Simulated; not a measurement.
# A two-dimensional sheet of SiSnCl₂ of the chair type: a line through a two-coordinate scan, part 2 of 2

Aim: follow the energy of a two-dimensional sheet of SiSnCl₂ of the chair type (4 atoms in the cell) along one coordinate, thickness: height of Cl3 above Cl4, all heights scaled alike, with the other held at lattice constant a of the sheet (both vectors scaled alike) = 4.436 Å.

DFT PBE+D3(BJ), scalar-relativistic, plane waves, PAW. Earlier steps stand in the parts before.

## 4. The run at (4.436 Å, 5.190 Å)

File input.yaml:

```yaml
crystal:
  lattice:
    - [4.436, 0.0, 0.0]
    - [-2.218, 3.8416886912, 0.0]
    - [0.0, 0.0, 34.5466666624]
  atoms:
    - { symbol: Si, position: [0.3333333333, 0.6666666667, 0.4738269121] }
    - { symbol: Sn, position: [0.6666666667, 0.3333333333, 0.4521453822] }
    - { symbol: Cl, position: [0.3333333333, 0.6666666667, 0.534360177] }
    - { symbol: Cl, position: [0.6666666667, 0.3333333333, 0.3841286061] }
  periodic: [true, true, false]
basis:
  ecutwfc: 420
kpoints:
  mp_grid: { grid: [9, 9, 1] }
hamiltonian:
  xc: pbe
  dispersion: d3bj
scf:
  occupations: { method: gaussian, width: 0.02 }
output:
  forces: true
  stress: true
  eigenvalues: true
```

Launch:

```bash
$ dft run input.yaml --threads 1 --pin off --max-ram 3072MiB --backend cpu --events-out ev --progress --plain --runs-dir out
```

The program printed, cut to the lines that bear on the results:

```text
Warning: RAYON_NUM_THREADS=1 ignored (pool sized by the plan → 1); use --threads N
[...]
Pseudopotentials: kind: paw
Pseudopotential: Si, paw, valence charge 4, recommended cutoff 420 eV (normal), Si.paw
Pseudopotential: Sn, paw, valence charge 14, recommended cutoff 420 eV (normal), Sn.paw
Pseudopotential: Cl, paw, valence charge 7, recommended cutoff 420 eV (normal), Cl.paw
Functional definition: PBE
[...]
Crystal: 4 atoms, lattice volume = 588.735 Å³
Basis set: ecut = 420 eV, 11581 PW (Γ), exchange–correlation on 60×60×480 points (8 copies of the dense FFT grid, shifted against one another)
Bands: 20, of which v1, the nominal top of the filled ones, is band 16 counted from 1 (15 counted from 0)
Symmetry: 6 space group operations
Space group: P3m1 (ITA 156), of the structure as read, at distance tolerance 8.4e-5 Å
k-points: 12 of 81 (time reversal used)
[...]
SCF iter   1: F=—  HF=-8821.845733 eV  |F-HF|=—  |Δ(HF+E_count)|=         —  Δρ=1.04e-3  dr2=2.56e-2  ethr=1.77e-3  ⟨swp⟩=15.2  Hψ=2192  notcnv=0
[...]
SCF iter   8: F=-8821.841403 eV  HF=-8821.841403 eV  |F-HF|=8.94e-9  |Δ(HF+E_count)|=   7.32e-8  Δρ=1.27e-6  dr2=1.00e-8  ethr=3.13e-10  ⟨swp⟩=10.1  Hψ=1349  notcnv=0
[...]
SCF converged after 8 iterations
Free energy (F): -8821.841403 eV
[...]
E sigma→0 (E₀):  -8821.841403 eV
Fermi energy:    -5.845366 eV
[...]
--- Forces (eV/Å), atoms counted from 1 ---
  atom   1  Si    -0.00000000    -0.00000000    -0.15253721
  atom   2  Sn     0.00000000     0.00000000     0.16599209
  atom   3  Cl     0.00000000     0.00000000     0.00462829
  atom   4  Cl     0.00000000     0.00000000    -0.01814416
[...]
--- 2D stress c σ (N/m, compression-positive) ---
       -0.919275       0.000000       0.000000
        0.000000      -0.919275       0.000000
        0.000000       0.000000       0.000000
  P = ½ c Tr σ = -0.9193 N/m
--- Band table (eV; the first three rows and the last of 12) ---
[... band rows left out ...]
[...]
```

It took 17 s on 1 thread of Arm Neoverse V1, shared host; peak memory 0.59 GiB.

This gives gap on the mesh 0.48 eV (a mesh can miss band crossings, so it may be none).

## 5. Grid point (4.436 Å, 5.325 Å)

File input.yaml:

```yaml
crystal:
  lattice:
    - [4.436, 0.0, 0.0]
    - [-2.218, 3.8416886912, 0.0]
    - [0.0, 0.0, 34.5466666624]
  atoms:
    - { symbol: Si, position: [0.3333333333, 0.6666666667, 0.4742062262] }
    - { symbol: Sn, position: [0.6666666667, 0.3333333333, 0.4519607259] }
    - { symbol: Cl, position: [0.3333333333, 0.6666666667, 0.5363140558] }
    - { symbol: Cl, position: [0.6666666667, 0.3333333333, 0.3821747273] }
  periodic: [true, true, false]
basis:
  ecutwfc: 420
kpoints:
  mp_grid: { grid: [9, 9, 1] }
hamiltonian:
  xc: pbe
  dispersion: d3bj
scf:
  occupations: { method: gaussian, width: 0.02 }
output:
  forces: true
  stress: true
  eigenvalues: true
```

Launch:

```bash
$ dft run input.yaml --threads 1 --pin off --max-ram 3072MiB --backend cpu --events-out ev --progress --plain --runs-dir out
```

The program printed, cut to the lines that bear on the results:

```text
Warning: RAYON_NUM_THREADS=1 ignored (pool sized by the plan → 1); use --threads N
[...]
[... 5 set-up lines as earlier in the session ...]
[...]
Crystal: 4 atoms, lattice volume = 588.735 Å³
Basis set: ecut = 420 eV, 11581 PW (Γ), exchange–correlation on 60×60×480 points (8 copies of the dense FFT grid, shifted against one another)
Bands: 20, of which v1, the nominal top of the filled ones, is band 16 counted from 1 (15 counted from 0)
[... 2 set-up lines as earlier in the session ...]
k-points: 12 of 81 (time reversal used)
[...]
SCF iter   1: F=—  HF=-8821.798084 eV  |F-HF|=—  |Δ(HF+E_count)|=         —  Δρ=1.19e-3  dr2=3.90e-2  ethr=1.77e-3  ⟨swp⟩=15.2  Hψ=2168  notcnv=0
[...]
SCF iter   8: F=-8821.790906 eV  HF=-8821.790906 eV  |F-HF|=1.69e-8  |Δ(HF+E_count)|=   8.95e-8  Δρ=1.11e-6  dr2=7.93e-9  ethr=3.13e-10  ⟨swp⟩=9.8  Hψ=1345  notcnv=0
[...]
SCF converged after 8 iterations
Free energy (F): -8821.790906 eV
[...]
E sigma→0 (E₀):  -8821.790906 eV
Fermi energy:    -6.031529 eV
[...]
--- Forces (eV/Å), atoms counted from 1 ---
  atom   1  Si    -0.00000000    -0.00000000     0.44085335
  atom   2  Sn     0.00000000     0.00000000    -0.37291658
  atom   3  Cl     0.00000000     0.00000000    -0.80252859
  atom   4  Cl     0.00000000     0.00000000     0.73455570
[...]
--- 2D stress c σ (N/m, compression-positive) ---
       -0.941282      -0.000000       0.000000
       -0.000000      -0.941282       0.000000
        0.000000       0.000000       0.000000
  P = ½ c Tr σ = -0.9413 N/m
--- Band table (eV; the first three rows and the last of 12) ---
[... band rows left out ...]
[...]
```

Run time: 18 s. Hardware: 1 thread of Arm Neoverse V1, shared host; peak memory 0.59 GiB.

From the log: gap on the mesh 0.51 eV (a mesh can miss band crossings, so it may be none).

## 6. The run at (4.436 Å, 5.460 Å)

File input.yaml:

```yaml
crystal:
  lattice:
    - [4.436, 0.0, 0.0]
    - [-2.218, 3.8416886912, 0.0]
    - [0.0, 0.0, 34.5466666624]
  atoms:
    - { symbol: Si, position: [0.3333333333, 0.6666666667, 0.4745855403] }
    - { symbol: Sn, position: [0.6666666667, 0.3333333333, 0.4517760696] }
    - { symbol: Cl, position: [0.3333333333, 0.6666666667, 0.5382679346] }
    - { symbol: Cl, position: [0.6666666667, 0.3333333333, 0.3802208485] }
  periodic: [true, true, false]
basis:
  ecutwfc: 420
kpoints:
  mp_grid: { grid: [9, 9, 1] }
hamiltonian:
  xc: pbe
  dispersion: d3bj
scf:
  occupations: { method: gaussian, width: 0.02 }
output:
  forces: true
  stress: true
  eigenvalues: true
```

Launch:

```bash
$ dft run input.yaml --threads 1 --pin off --max-ram 3072MiB --backend cpu --events-out ev --progress --plain --runs-dir out
```

The program printed, cut to the lines that bear on the results:

```text
Warning: RAYON_NUM_THREADS=1 ignored (pool sized by the plan → 1); use --threads N
[...]
[... 5 set-up lines as earlier in the session ...]
[...]
Crystal: 4 atoms, lattice volume = 588.735 Å³
Basis set: ecut = 420 eV, 11581 PW (Γ), exchange–correlation on 60×60×480 points (8 copies of the dense FFT grid, shifted against one another)
Bands: 20, of which v1, the nominal top of the filled ones, is band 16 counted from 1 (15 counted from 0)
[... 2 set-up lines as earlier in the session ...]
k-points: 12 of 81 (time reversal used)
[...]
SCF iter   1: F=—  HF=-8821.669124 eV  |F-HF|=—  |Δ(HF+E_count)|=         —  Δρ=1.39e-3  dr2=6.20e-2  ethr=1.77e-3  ⟨swp⟩=14.8  Hψ=2160  notcnv=0
[...]
SCF iter   8: F=-8821.657217 eV  HF=-8821.657217 eV  |F-HF|=1.40e-8  |Δ(HF+E_count)|=   1.12e-7  Δρ=1.09e-6  dr2=9.04e-9  ethr=3.13e-10  ⟨swp⟩=10.0  Hψ=1378  notcnv=0
[...]
SCF converged after 8 iterations
Free energy (F): -8821.657217 eV
[...]
E sigma→0 (E₀):  -8821.657217 eV
Fermi energy:    -6.220552 eV
[...]
--- Forces (eV/Å), atoms counted from 1 ---
  atom   1  Si    -0.00000000    -0.00000000     0.88482941
  atom   2  Sn     0.00000000     0.00000000    -0.76150605
  atom   3  Cl     0.00000000     0.00000000    -1.43252245
  atom   4  Cl     0.00000000     0.00000000     1.30917321
[...]
--- 2D stress c σ (N/m, compression-positive) ---
       -0.942400       0.000000       0.000000
        0.000000      -0.942400       0.000000
        0.000000       0.000000       0.000000
  P = ½ c Tr σ = -0.9424 N/m
--- Band table (eV; the first three rows and the last of 12) ---
[... band rows left out ...]
[...]
```

Wall time 16 s (1 thread of Arm Neoverse V1, shared host); peak memory 0.59 GiB.

From the log: gap on the mesh 0.52 eV (a mesh can miss band crossings, so it may be none).

## 7. Grid point (4.436 Å, 5.595 Å)

File input.yaml:

```yaml
crystal:
  lattice:
    - [4.436, 0.0, 0.0]
    - [-2.218, 3.8416886912, 0.0]
    - [0.0, 0.0, 34.5466666624]
  atoms:
    - { symbol: Si, position: [0.3333333333, 0.6666666667, 0.4749648545] }
    - { symbol: Sn, position: [0.6666666667, 0.3333333333, 0.4515914133] }
    - { symbol: Cl, position: [0.3333333333, 0.6666666667, 0.5402218134] }
    - { symbol: Cl, position: [0.6666666667, 0.3333333333, 0.3782669697] }
  periodic: [true, true, false]
basis:
  ecutwfc: 420
kpoints:
  mp_grid: { grid: [9, 9, 1] }
hamiltonian:
  xc: pbe
  dispersion: d3bj
scf:
  occupations: { method: gaussian, width: 0.02 }
output:
  forces: true
  stress: true
  eigenvalues: true
  write_density: true
  write_potential: true
  elf: true
  volumetric_format: npy
```

Launch:

```bash
$ dft run input.yaml --threads 1 --pin off --max-ram 3072MiB --backend cpu --events-out ev --progress --plain --runs-dir out
```

The program printed, cut to the lines that bear on the results:

```text
Warning: RAYON_NUM_THREADS=1 ignored (pool sized by the plan → 1); use --threads N
[...]
[... 5 set-up lines as earlier in the session ...]
[...]
Crystal: 4 atoms, lattice volume = 588.735 Å³
Basis set: ecut = 420 eV, 11581 PW (Γ), exchange–correlation on 60×60×480 points (8 copies of the dense FFT grid, shifted against one another)
Bands: 20, of which v1, the nominal top of the filled ones, is band 16 counted from 1 (15 counted from 0)
[... 2 set-up lines as earlier in the session ...]
k-points: 12 of 81 (time reversal used)
[...]
SCF iter   1: F=—  HF=-8821.477859 eV  |F-HF|=—  |Δ(HF+E_count)|=         —  Δρ=1.64e-3  dr2=9.60e-2  ethr=1.77e-3  ⟨swp⟩=15.2  Hψ=2202  notcnv=0
[...]
SCF iter   8: F=-8821.459432 eV  HF=-8821.459432 eV  |F-HF|=1.43e-8  |Δ(HF+E_count)|=   1.44e-7  Δρ=1.78e-6  dr2=2.88e-8  ethr=3.13e-10  ⟨swp⟩=18.0  Hψ=2606  notcnv=0
[...]
WARN: The output density's exchange-correlation potential varies sharply where the density is thin. Do not read a vacuum level from v_tot or v_xc, or from such a field of the output density. On a cell that repeats whose density bears no net charge and no dipole along the vacuum's axis use [...]
SCF converged after 8 iterations
Free energy (F): -8821.459432 eV
[...]
E sigma→0 (E₀):  -8821.459432 eV
Fermi energy:    -6.413549 eV
[...]
--- Forces (eV/Å), atoms counted from 1 ---
  atom   1  Si    -0.00000000    -0.00000000     1.20883763
  atom   2  Sn     0.00000000     0.00000000    -1.03159713
  atom   3  Cl    -0.00000000    -0.00000000    -1.91656397
  atom   4  Cl     0.00000000     0.00000000     1.73929286
[...]
--- 2D stress c σ (N/m, compression-positive) ---
       -0.925334       0.000000       0.000000
        0.000000      -0.925334       0.000000
        0.000000       0.000000       0.000000
  P = ½ c Tr σ = -0.9253 N/m
--- Band table (eV; the first three rows and the last of 12) ---
[... band rows left out ...]
[...]
```

Run time: 23 s. Hardware: 1 thread of Arm Neoverse V1, shared host; peak memory 0.59 GiB.

This gives gap on the mesh 0.49 eV (a mesh can miss band crossings, so it may be none).

Density in a lattice plane of the grid's cell (edges 4.44 and 34.55 Å, at 0.333 of the third edge), which holds Sn and Cl.

Values in e/Å³, 12 rows by 6 columns:
```
0.00 0.00 0.00 0.00 0.00 0.00
0.00 0.00 0.00 0.00 0.00 0.00
0.00 0.00 0.00 0.00 0.00 0.00
0.00 0.00 0.00 0.00 0.00 0.00
0.01 0.01 0.01 0.00 0.00 0.00
0.05 0.07 0.05 0.04 0.05 0.04
0.04 0.01 0.04 0.20 0.43 0.20
0.00 0.00 0.00 0.02 0.04 0.02
0.00 0.00 0.00 0.00 0.00 0.00
0.00 0.00 0.00 0.00 0.00 0.00
0.00 0.00 0.00 0.00 0.00 0.00
0.00 0.00 0.00 0.00 0.00 0.00
```
Columns run along the first of these edges and rows up along the second, over one cell in 6 and 12 even steps from the bottom left corner. Atoms in the plane (fractional): Sn at (0.67, 0.45), Cl at (0.67, 0.38).

ELF in the same plane.

Ten even steps from '0' (0.00) to '9' (0.77):
```
000000
000000
000000
000000
000000
000000
000000
000000
797000
121111
756303
303999
404999
000000
000000
000000
000000
000000
000000
000000
```
Columns run along the first of these edges and rows up along the second, over one cell in 6 and 20 even steps from the bottom left corner. Atoms in the plane (fractional): Sn at (0.67, 0.45), Cl at (0.67, 0.38).

Both are smooth fields of the valence electrons: close to the nuclei they are not physical.

Maxima of ELF outside the ion cores: 0.94 on the Si–Sn line, 1.0 Å from Si; 0.91 beside Cl, off the lines to its neighbours, 0.8 Å from Cl; 0.81 in the shell around Cl, 0.9 Å from Cl.

## 8. The line in numbers

What follows sums up all 2 parts.

```
thickness: height of Cl3 above Cl4, all heights scaled alike (Å)  step  energy (meV/atom)  slope (meV/atom per Å)  band gap on the k-mesh (eV)
                                                           4.786     –                151                    −850                         0.28
                                                           4.920     –                 62                    −500                         0.36
                                                           5.055     3                 14                    −219                         0.43
                                                           5.190     4                  0                       3                         0.48
                                                           5.325     5                 13                     177                         0.51
                                                           5.460     6                 46                     312                         0.52
                                                           5.595     7                 95                     415                         0.49
```

Energies count from the lowest point of the line. Rows without a step come from runs not printed here or follow by symmetry. Slopes come from the forces (and the stress, where the cell changes), not from differences of energies.

The lowest point of the line is at 5.190 Å. Energies and slopes round the minimum, fitted together, put the minimum at 5.1880 Å, with a curvature of about 1500 meV/atom per Å². The well is lopsided: two grid steps out, the energy rises by 62 meV/atom towards smaller values and 46 meV/atom towards larger ones. The highest point computed, at 4.786 Å, lies 151 meV/atom above the lowest. This is one cut through a surface in two coordinates; the map's lowest point lies off it. 

The gaps are Kohn-Sham values of a semilocal functional, not quasiparticle or optical gaps. Such gaps usually fall short of the measured ones.
